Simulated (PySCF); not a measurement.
# C6H6FNO: runs on many settings

Which settings matter for C6H6FNO (`O=CNC1=CCC(F)=C1`)?

Programs: PySCF 2.14.0, with density-fitted response routines of our own. Each step states its level of theory. These are calculated values for one molecule, in the gas phase or a continuum, unless marked as measured. Atoms are numbered from 0 throughout.

### 1 The molecule as given

15 atoms, charge 0, multiplicity 1; geometry from: GFN2-xTB.

Bonds of the start (Å): O0–C1 1.20, C1–N2 1.36, N2–C3 1.39, C3–C4 1.35, C4–C5 1.49, C5–C6 1.49, C6–F7 1.34, C6–C8 1.34, C8–C3 1.45, C1–H9 1.11, N2–H10 1.01, C4–H11 1.07, C5–H12 1.09, C5–H13 1.09, C8–H14 1.07.

### 2 TDDFT and polarisability: B3LYP/cc-pVDZ

The job: settings as JSON, then the geometry in Å.

```
{"job": {"kind": "uv", "xc": "B3LYP", "basis": "cc-pVDZ", "nstates": 1, "ntriplets": 5, "tda": true, "scf": {"guess": "sap"}, "grid": 3}, "charge": 0, "multiplicity": 1}
O     -2.737022    -1.172056     0.303782
C     -2.684641     0.021683     0.171305
N     -1.557056     0.767867     0.072247
C     -0.254990     0.274775     0.108908
C      0.164630    -0.998204     0.244001
C      1.658426    -1.028516     0.226717
C      1.988968     0.414648     0.061784
F      3.257244     0.836974    -0.002553
C      0.886862     1.168466    -0.006779
H     -3.588932     0.657748     0.113763
H     -1.643540     1.767673    -0.036480
H     -0.450186    -1.868966     0.348653
H      2.075541    -1.437163     1.149596
H      2.052095    -1.630956    -0.594735
H      0.828188     2.234019    -0.124569
```

Method: TDA B3LYP/cc-pVDZ, vertical, gas phase, core orbitals frozen in the response.

Launch:

```bash
OMP_NUM_THREADS=1 python probes_run.py task.json out
```

This one command runs all jobs of the session in turn.

The program printed:

```text
final grid: 185808 points
cycle   1  E = -427.4704144633  dE =  2.854e+01  |g| = 9.564e+00  |ddm| = 7.402e+01
cycle   2  E = -328.0194163818  dE =  9.945e+01  |g| = 1.483e+01  |ddm| = 8.210e+01
cycle   3  E = -444.3413375439  dE = -1.163e+02  |g| = 7.051e+00  |ddm| = 4.624e+01
cycle   4  E = -430.3694239365  dE =  1.397e+01  |g| = 7.257e+00  |ddm| = 5.879e+01
cycle   5  E = -447.2352290561  dE = -1.687e+01  |g| = 6.153e+00  |ddm| = 5.887e+01
cycle   6  E = -461.5719506354  dE = -1.434e+01  |g| = 1.413e+00  |ddm| = 1.316e+01
cycle   7  E = -460.9039119670  dE =  6.680e-01  |g| = 2.332e+00  |ddm| = 4.582e+00
cycle   8  E = -462.0040068440  dE = -1.100e+00  |g| = 4.835e-01  |ddm| = 3.002e+00
cycle   9  E = -462.0536874705  dE = -4.968e-02  |g| = 1.298e-01  |ddm| = 7.986e-01
cycle  10  E = -462.0552032933  dE = -1.516e-03  |g| = 1.158e-01  |ddm| = 3.234e-01
cycle  11  E = -462.0583018363  dE = -3.099e-03  |g| = 3.815e-02  |ddm| = 1.690e-01
cycle  12  E = -462.0585618467  dE = -2.600e-04  |g| = 2.326e-02  |ddm| = 8.941e-02
cycle  13  E = -462.0586626591  dE = -1.008e-04  |g| = 2.312e-03  |ddm| = 3.162e-02
cycle  14  E = -462.0586633618  dE = -7.027e-07  |g| = 1.537e-03  |ddm| = 5.408e-03
cycle  15  E = -462.0586639220  dE = -5.602e-07  |g| = 3.168e-04  |ddm| = 2.469e-03
cycle  16  E = -462.0586639342  dE = -1.223e-08  |g| = 2.218e-04  |ddm| = 7.626e-04
cycle  17  E = -462.0586639458  dE = -1.155e-08  |g| = 6.295e-05  |ddm| = 3.647e-04
cycle  18  E = -462.0586639466  dE = -7.803e-10  |g| = 1.623e-05  |ddm| = 1.020e-04
converged SCF energy = -462.0586639466

Static polarisability (au): isotropic 69.003, principal 34.918 74.717 97.373

Singlet excitations
state   eV       nm        f      main configurations
  1   4.8927    253.4   0.03949   H->L 0.95

Triplet excitations (Tamm-Dancoff, eV): 2.9287 4.4459 4.7182 5.3854 5.6832
```

Run time: 66 s. Hardware: 1 thread of Arm Neoverse N1, shared host; peak memory 0.66 GiB.

The orbitals next to the gap, with their largest atomic shares:

| orbital | eV | atoms |
| --- | --- | --- |
| HOMO−3 | -9.40 | O0 30 %, C3 22 %, C8 11 % |
| HOMO−2 | -7.44 | C8 28 %, N2 24 %, O0 15 % |
| HOMO−1 | -7.17 | O0 70 %, C1 12 %, H9 8 % |
| HOMO | -5.69 | C4 39 %, C6 15 %, C3 15 % |
| LUMO | -0.72 | C4 21 %, C6 20 %, C1 12 % |
| LUMO+1 | 0.58 | C1 36 %, O0 17 %, C6 15 % |
| LUMO+2 | 1.02 | H10 57 %, H9 11 %, N2 10 % |

With each of the 1 states as a Gaussian band of 0.4 eV half-width at 1/e, the curve within the window shown has maxima at 254 nm (ε 1,600) L/(mol cm). Beyond the last state computed it falls off for lack of states. The curve at chosen wavelengths:

nm, ε (L/mol/cm) and a bar:
```
      239        911 ################
      241       1059 ###################
      243       1200 ######################
      245       1327 ########################
      247       1435 ###########################
      249       1518 ############################
      251       1573 #############################
      253       1597 ##############################
      255       1592 ##############################
      257       1559 #############################
      259       1500 ############################
      261       1419 ##########################
      263       1322 ########################
      265       1214 ######################
      267       1099 ####################
      269        981 #################
      271        864 ###############
      273        753 ############
      275        647 ##########
      277        551 ########
      279        464 ######
      281        386 #####
      283        319 ###
      285        261 ##
      287        211 #
      289        170
```

Further results of this job:

| property | computed |
| --- | --- |
| dipole moment (D) | 2.57 |
| polarisability (Å³) | 10.23 |
| HOMO–LUMO gap (eV) | 4.96 |
| −ε(HOMO) (eV) | 5.69 |

### 3 Nuclear shieldings: WP04/pcSseg-1 in chloroform

The job, as its differences from that of step 2:

```diff
@@ -1,2 +1,2 @@
-{"job": {"kind": "uv", "xc": "B3LYP", "basis": "cc-pVDZ", "nstates": 1, "ntriplets": 5, "tda": true, "scf": {"guess": "sap"}, "grid": 3}, "charge": 0, "multiplicity": 1}
+{"job": {"kind": "nmr", "xc": "WP04", "basis": "pcSseg-1", "solvent": "chloroform", "pop": true}, "charge": 0, "multiplicity": 1}
 O     -2.737022    -1.172056     0.303782
```

With the program's defaults for keys left out, this is: GIAO WP04/pcSseg-1 NMR shielding, non-relativistic, IEF-PCM chloroform.

The program printed:

```text
coarse grid: 13472 points
cycle   1  E = -471.5726923584  dE =  1.684e+00  |g| = 1.300e+00  |ddm| = 3.837e+00
cycle   2  E = -470.6004219390  dE =  9.723e-01  |g| = 2.492e+00  |ddm| = 3.075e+00
cycle   3  E = -471.8263520562  dE = -1.226e+00  |g| = 4.763e-01  |ddm| = 2.523e+00
cycle   4  E = -471.8691110403  dE = -4.276e-02  |g| = 1.570e-01  |ddm| = 4.044e-01
cycle   5  E = -471.8725327290  dE = -3.422e-03  |g| = 7.212e-02  |ddm| = 1.311e-01
cycle   6  E = -471.8737125902  dE = -1.180e-03  |g| = 1.564e-02  |ddm| = 6.228e-02
cycle   7  E = -471.8737584646  dE = -4.587e-05  |g| = 7.679e-03  |ddm| = 1.671e-02
cycle   8  E = -471.8737720719  dE = -1.361e-05  |g| = 9.822e-04  |ddm| = 6.184e-03
cycle   9  E = -471.8737722421  dE = -1.701e-07  |g| = 4.351e-04  |ddm| = 1.056e-03
final grid: 133288 points
cycle  10  E = -471.9724595811  dE = -6.726e-05  |g| = 9.787e-03  |ddm| = 5.059e-02
cycle  11  E = -471.9724091194  dE =  5.046e-05  |g| = 1.896e-02  |ddm| = 1.905e-02
cycle  12  E = -471.9724786473  dE = -6.953e-05  |g| = 2.783e-03  |ddm| = 1.353e-02
cycle  13  E = -471.9724802000  dE = -1.553e-06  |g| = 5.252e-04  |ddm| = 2.173e-03
cycle  14  E = -471.9724802382  dE = -3.815e-08  |g| = 2.475e-04  |ddm| = 5.667e-04
cycle  15  E = -471.9724802489  dE = -1.074e-08  |g| = 6.241e-05  |ddm| = 2.070e-04
cycle  16  E = -471.9724802497  dE = -7.757e-10  |g| = 2.744e-05  |ddm| = 6.358e-05
converged SCF energy = -471.9724802497

GIAO shielding tensors (ppm)
atom      isotropic    diamagn.    paramagn.     s11        s22        s33       span
  0 O      -87.819     406.530    -494.349   -402.178   -198.071    336.792    738.970
  1 C       13.023     243.405    -230.382    -81.343     39.009     81.405    162.747
  2 N       93.406     332.824    -239.418    -37.891    149.884    168.224    206.115
  3 C       31.668     256.158    -224.490    -66.377     51.300    110.081    176.458
  4 C       63.385     256.591    -193.206    -19.338     68.633    140.861    160.199
  5 C      133.401     256.396    -122.995    125.633    127.972    146.599     20.966
  6 C       -7.858     258.041    -265.899    -93.092     24.665     44.852    137.944
  7 F      298.502     475.846    -177.345    186.881    288.385    420.240    233.359
  8 C       62.631     256.929    -194.298    -19.188     77.060    130.021    149.209
  9 H       23.836      24.543      -0.707     19.628     24.299     27.579      7.951
 10 H       24.922      33.754      -8.832     20.456     26.441     27.870      7.415
 11 H       25.615      34.841      -9.226     21.412     26.750     28.682      7.270
 12 H       28.644      28.545       0.099     24.930     26.943     34.057      9.127
 13 H       28.645      29.113      -0.468     24.931     26.945     34.058      9.127
 14 H       26.381      32.394      -6.013     24.098     25.947     29.098      5.000
```

Run time: 55 s. Hardware: 1 thread of Arm Neoverse N1, shared host; peak memory 0.95 GiB.

The references, computed at this level on geometries of the same kind, shield at (ppm): 1H TMS 31.98, 13C TMS 175.7. Their shielding less the atom's gives the shift. The references are single molecules in the same continuum. Atoms listed in one row are averaged.

| atoms | environment | σ (ppm) | δ (ppm) |
| --- | --- | --- | --- |
| C6 | fully substituted alkene carbon | -7.9 | 183.5 |
| C1 | amide carbonyl carbon | 13.0 | 162.7 |
| C3 | alkene carbon bearing nitrogen | 31.7 | 144.0 |
| C8 | alkene CH | 62.6 | 113.1 |
| C4 | β carbon of an enol-ether or enamine type C=C | 63.4 | 112.3 |
| C5 | allylic sp3 CH2 | 133.4 | 42.3 |
| H9 | hydrogen on an amide carbonyl carbon | 23.84 | 8.15 |
| H10 | hydrogen on an amide-type nitrogen | 24.92 | 7.06 |
| H11 | hydrogen on a β carbon of an enol-ether or enamine type C=C | 25.61 | 6.37 |
| H14 | hydrogen on an alkene CH | 26.38 | 5.60 |
| H12, H13 | hydrogen on an allylic sp3 CH2 | 28.64 | 3.34 |
| O0 | amide-type carbonyl oxygen | -87.8 | – |
| N2 | amide-type nitrogen | 93.4 | – |
| F7 | vinylic fluorine | 298.5 | – |

Charges from the same density, by scheme (e):

| atoms | Mulliken | IAO | Hirshfeld | ESP fit |
| --- | --- | --- | --- | --- |
| O0 | -0.50 | -0.53 | -0.31 | -0.58 |
| C1 | 0.47 | 0.33 | 0.16 | 0.54 |
| N2 | -0.43 | -0.33 | -0.08 | -0.56 |
| C3 | 0.10 | 0.09 | 0.04 | 0.38 |
| C4 | -0.10 | -0.22 | -0.07 | -0.31 |
| C5 | -0.02 | -0.29 | -0.05 | -0.29 |
| C6 | 0.25 | 0.30 | 0.10 | 0.38 |
| F7 | -0.31 | -0.29 | -0.12 | -0.23 |
| C8 | -0.08 | -0.24 | -0.08 | -0.51 |

Mayer bond orders: O0–C1 1.84, C1–N2 1.19, N2–C3 1.01, C3–C4 1.71, C4–C5 1.02, C5–C6 1.10, C6–F7 0.89, C6–C8 1.75, C8–C3 1.05.

Ring of atoms C3, C4, C5, C6, C8: NICS(0) -5.6, NICS(1) -4.1, NICS(1)zz -6.1 ppm (means of both faces).

### 4 J couplings: B3LYP/STO-3G

The job, as its differences from that of step 3:

```diff
@@ -1,2 +1,2 @@
-{"job": {"kind": "nmr", "xc": "WP04", "basis": "pcSseg-1", "solvent": "chloroform", "pop": true}, "charge": 0, "multiplicity": 1}
+{"job": {"kind": "j", "xc": "B3LYP", "basis": "STO-3G", "scf": {"damp": 0.1}}, "charge": 0, "multiplicity": 1}
 O     -2.737022    -1.172056     0.303782
```

Method: B3LYP/STO-3G indirect spin-spin coupling, non-relativistic, gas phase.

The program printed:

```text
damping 0.10 in the first 6 cycles
final grid: 133288 points
cycle   1  E = -455.7105758323  dE =  2.150e+00  |g| = 7.935e-01  |ddm| = 5.598e+00
cycle   2  E = -455.2397853837  dE =  4.708e-01  |g| = 1.614e+00  |ddm| = 2.820e+00
cycle   3  E = -455.0125311602  dE =  2.273e-01  |g| = 1.553e+00  |ddm| = 3.836e+00
cycle   4  E = -452.0545121845  dE =  2.958e+00  |g| = 3.477e+00  |ddm| = 7.094e+00
cycle   5  E = -451.4147624710  dE =  6.397e-01  |g| = 3.326e+00  |ddm| = 8.454e+00
cycle   6  E = -429.5364659291  dE =  2.188e+01  |g| = 5.853e+00  |ddm| = 1.498e+01
cycle   7  E = -396.2661306908  dE =  3.327e+01  |g| = 5.392e+00  |ddm| = 2.215e+01
cycle   8  E = -387.0997394446  dE =  9.166e+00  |g| = 6.047e+00  |ddm| = 2.428e+01
cycle   9  E = -447.2451580687  dE = -6.015e+01  |g| = 4.372e+00  |ddm| = 1.608e+01
cycle  10  E = -449.8429706868  dE = -2.598e+00  |g| = 3.678e+00  |ddm| = 4.072e+00
cycle  11  E = -452.4284753432  dE = -2.586e+00  |g| = 3.487e+00  |ddm| = 3.398e+00
cycle  12  E = -441.9836841429  dE =  1.044e+01  |g| = 5.188e+00  |ddm| = 6.374e+00
cycle  13  E = -440.7182408103  dE =  1.265e+00  |g| = 5.089e+00  |ddm| = 1.531e+00
cycle  14  E = -441.5916130426  dE = -8.734e-01  |g| = 5.130e+00  |ddm| = 8.090e-01
cycle  15  E = -444.3738717698  dE = -2.782e+00  |g| = 5.354e+00  |ddm| = 3.769e+00
cycle  16  E = -441.5945299878  dE =  2.779e+00  |g| = 5.612e+00  |ddm| = 1.353e+01
cycle  17  E = -450.0859324292  dE = -8.491e+00  |g| = 3.383e+00  |ddm| = 9.977e+00
cycle  18  E = -455.7550938706  dE = -5.669e+00  |g| = 6.695e-01  |ddm| = 4.507e+00
cycle  19  E = -455.8905900371  dE = -1.355e-01  |g| = 3.629e-01  |ddm| = 1.486e+00
cycle  20  E = -455.9254959552  dE = -3.491e-02  |g| = 1.476e-01  |ddm| = 6.898e-01
cycle  21  E = -455.9318446260  dE = -6.349e-03  |g| = 4.862e-02  |ddm| = 2.586e-01
cycle  22  E = -455.9325759085  dE = -7.313e-04  |g| = 1.010e-02  |ddm| = 7.514e-02
cycle  23  E = -455.9326025271  dE = -2.662e-05  |g| = 4.221e-03  |ddm| = 1.835e-02
cycle  24  E = -455.9326078233  dE = -5.296e-06  |g| = 1.572e-03  |ddm| = 7.868e-03
cycle  25  E = -455.9326085551  dE = -7.319e-07  |g| = 2.720e-04  |ddm| = 2.044e-03
cycle  26  E = -455.9326085719  dE = -1.676e-08  |g| = 1.467e-04  |ddm| = 4.800e-04
cycle  27  E = -455.9326085779  dE = -6.034e-09  |g| = 4.651e-05  |ddm| = 2.310e-04
cycle  28  E = -455.9326085786  dE = -6.312e-10  |g| = 2.373e-05  |ddm| = 9.486e-05
converged SCF energy = -455.9326085786

Indirect spin-spin couplings (Hz)
  i      j    bonds     total        FC       PSO       DSO        SD
  0 O    7 F    6      1.248     0.099     0.129     0.090     0.930
  0 O    9 H    2      1.194    -1.422     2.310     0.306         -
  0 O   10 H    3      2.407     0.487     1.515     0.405         -
  0 O   11 H    5      0.568     0.723     0.108    -0.262         -
  0 O   12 H    6     -0.199    -0.251    -0.009     0.061         -
  0 O   13 H    6     -0.199    -0.251    -0.009     0.061         -
  0 O   14 H    5      0.237     0.035     0.056     0.146         -
  1 C    9 H    1    148.135   146.723     0.063     1.349         -
  1 C   10 H    2     -0.012     1.005    -0.615    -0.402         -
  1 C   12 H    5     -0.529    -0.305    -0.013    -0.211         -
  1 C   13 H    5     -0.529    -0.305    -0.013    -0.211         -
  1 C   14 H    4     -0.317    -0.116     0.019    -0.220         -
  2 N    9 H    2     -9.409    -9.810     0.350     0.051         -
  2 N   10 H    1    -49.773   -48.456    -0.731    -0.587         -
  2 N   11 H    3     -0.374    -0.488     0.099     0.015         -
  2 N   14 H    3     -0.367    -0.349     0.019    -0.038         -
  3 C    7 F    3    -11.067    -5.833    -0.860    -0.253    -4.121
  3 C    9 H    3      5.400     5.850    -0.008    -0.442         -
  3 C   10 H    2     -1.480    -0.711    -0.537    -0.232         -
  3 C   11 H    2     -5.811    -4.392    -1.183    -0.236         -
  3 C   12 H    3      5.188     5.509    -0.057    -0.264         -
  3 C   13 H    3      5.197     5.519    -0.057    -0.265         -
  3 C   14 H    2     -2.113    -1.640    -0.321    -0.152         -
  4 C    7 F    3      6.157     2.620    -3.982    -0.285     7.805
  4 C    9 H    4     -0.800    -0.407    -0.036    -0.356         -
  4 C   10 H    3      2.577     3.337    -0.186    -0.574         -
  4 C   11 H    1    145.011   144.303    -0.521     1.229         -
  4 C   12 H    2     -7.910    -7.845    -0.017    -0.048         -
  4 C   13 H    2     -7.900    -7.835    -0.017    -0.048         -
  4 C   14 H    3      4.409     4.974    -0.047    -0.518         -
  5 C    7 F    2      1.792     2.785    -2.025    -0.029     1.061
  5 C   11 H    2      0.735     1.104    -0.137    -0.232         -
  5 C   12 H    1    105.678   104.660    -0.075     1.093         -
  5 C   13 H    1    105.700   104.682    -0.075     1.093         -
  5 C   14 H    3      4.523     5.046    -0.008    -0.515         -
  6 C    7 F    1   -281.513  -241.356   -32.054     1.393    -9.496
  6 C   10 H    4     -0.363    -0.219     0.071    -0.214         -
  6 C   11 H    3      2.784     3.055     0.117    -0.388         -
  6 C   12 H    2     -4.513    -4.565    -0.026     0.078         -
  6 C   13 H    2     -4.513    -4.566    -0.026     0.079         -
  6 C   14 H    2     -5.692    -4.274    -1.130    -0.288         -
  7 F    8 C    2      2.358     9.149   -18.348    -0.114    11.672
  7 F    9 H    6     -0.261     0.070     0.390    -0.749     0.027
  7 F   11 H    4     -3.933    -2.008    -0.091    -1.370    -0.464
  7 F   12 H    3      0.368    -0.543     1.268    -0.257    -0.101
  7 F   13 H    3      0.366    -0.544     1.267    -0.256    -0.101
  7 F   14 H    3     -8.993    -4.929    -2.518    -0.359    -1.187
  8 C    9 H    4      0.738     0.923     0.059    -0.245         -
  8 C   10 H    3      1.032     0.896    -0.098     0.234         -
  8 C   11 H    3      5.622     6.161    -0.045    -0.494         -
  8 C   12 H    3      1.552     2.010    -0.106    -0.352         -
  8 C   13 H    3      1.548     2.006    -0.106    -0.352         -
  8 C   14 H    1    136.681   135.780    -0.329     1.230         -
  9 H   10 H    3     -1.127    -1.073    -0.280     0.226         -
  9 H   11 H    5     -1.152     0.144     0.151    -1.447         -
  9 H   12 H    6     -0.956    -0.105     0.183    -1.034         -
  9 H   13 H    6     -0.957    -0.105     0.183    -1.034         -
  9 H   14 H    5     -0.580    -0.053     0.137    -0.664         -
 10 H   11 H    4     -2.281    -0.289     0.213    -2.206         -
 10 H   12 H    5     -1.322    -0.189     0.239    -1.372         -
 10 H   13 H    5     -1.324    -0.191     0.240    -1.373         -
 10 H   14 H    4      1.741     0.274    -0.328     1.795         -
 11 H   12 H    3      1.911     2.473     0.106    -0.667         -
 11 H   13 H    3      1.911     2.472     0.105    -0.667         -
 11 H   14 H    4     -0.936     0.847     0.272    -2.055         -
 12 H   13 H    2    -19.891   -18.684     0.574    -1.781         -
 12 H   14 H    4     -2.108    -0.500     0.273    -1.881         -
 13 H   14 H    4     -2.109    -0.501     0.272    -1.880         -
```

Wall time 18 s (1 thread of Arm Neoverse N1, shared host); peak memory 0.6 GiB.

The basis is not made for couplings: without tight functions at the nuclei these values are rough.

Couplings of 1 Hz or more, nine at most for each number of bonds, with means over like pairs (isotopes 13C, 19F, 1H, 15N, 17O):

| pair | bonds | J (Hz) | Fermi contact (Hz) | dihedral (°) |
| --- | --- | --- | --- | --- |
| C6–F7 | 1 | -281.5 | -241.4 | – |
| C1–H9 | 1 | 148.1 | 146.7 | – |
| C4–H11 | 1 | 145.0 | 144.3 | – |
| C8–H14 | 1 | 136.7 | 135.8 | – |
| C5–H12 | 1 | 105.7 | 104.7 | – |
| N2–H10 | 1 | -49.8 | -48.5 | – |
| H12–H13 | 2 | -19.9 | -18.7 | – |
| N2–H9 | 2 | -9.4 | -9.8 | – |
| C4–H12 | 2 | -7.9 | -7.8 | – |
| C3–H11 | 2 | -5.8 | -4.4 | – |
| C6–H14 | 2 | -5.7 | -4.3 | – |
| C6–H12 | 2 | -4.5 | -4.6 | – |
| F7–C8 | 2 | 2.4 | 9.1 | – |
| C3–H14 | 2 | -2.1 | -1.6 | – |
| C5–F7 | 2 | 1.8 | 2.8 | – |
| C3–F7 | 3 | -11.1 | -5.8 | -180 |
| F7–H14 | 3 | -9.0 | -4.9 | 0 |
| C4–F7 | 3 | 6.2 | 2.6 | 180 |
| C8–H11 | 3 | 5.6 | 6.2 | -180 |
| C3–H9 | 3 | 5.4 | 5.8 | 180 |
| C3–H12 | 3 | 5.2 | 5.5 | 120 |
| C5–H14 | 3 | 4.5 | 5.0 | -180 |
| C4–H14 | 3 | 4.4 | 5.0 | 180 |
| C6–H11 | 3 | 2.8 | 3.1 | 180 |
| F7–H11 | 4 | -3.9 | -2.0 | – |
| H10–H11 | 4 | -2.3 | -0.3 | – |
| H12–H14 | 4 | -2.1 | -0.5 | – |
| H10–H14 | 4 | 1.7 | 0.3 | – |

The spin-dipole term was solved for some atoms only; pairs without it lack that part.

The response was solved for the nuclei of F, H alone, so couplings that need other nuclei can be missing.

Quadrupole couplings from the field gradients of the same density:

| atom | isotope | eQq/h (MHz) | η |
| --- | --- | --- | --- |
| O0 | 17O | 11.8 | 0.15 |
| N2 | 14N | -6.499 | 0.04 |

Joined with the shifts from before (WP04/pcSseg-1, unscaled), the couplings predict the line list below for 500 MHz.

1H NMR δ 8.15 (quint, J = 1.0 Hz, 1H), 7.06 (br, 1H), 6.37 (dqd, J = 3.9, 2.0, 1.2 Hz, 1H), 5.60 (dq, J = 9.0, 2.0 Hz, 1H), 3.34 (qd, J = 1.8, 1.0 Hz, 2H). The letters are first-order; like nuclei with unlike couplings give more lines.

(Part 1 of 2 ends here.)
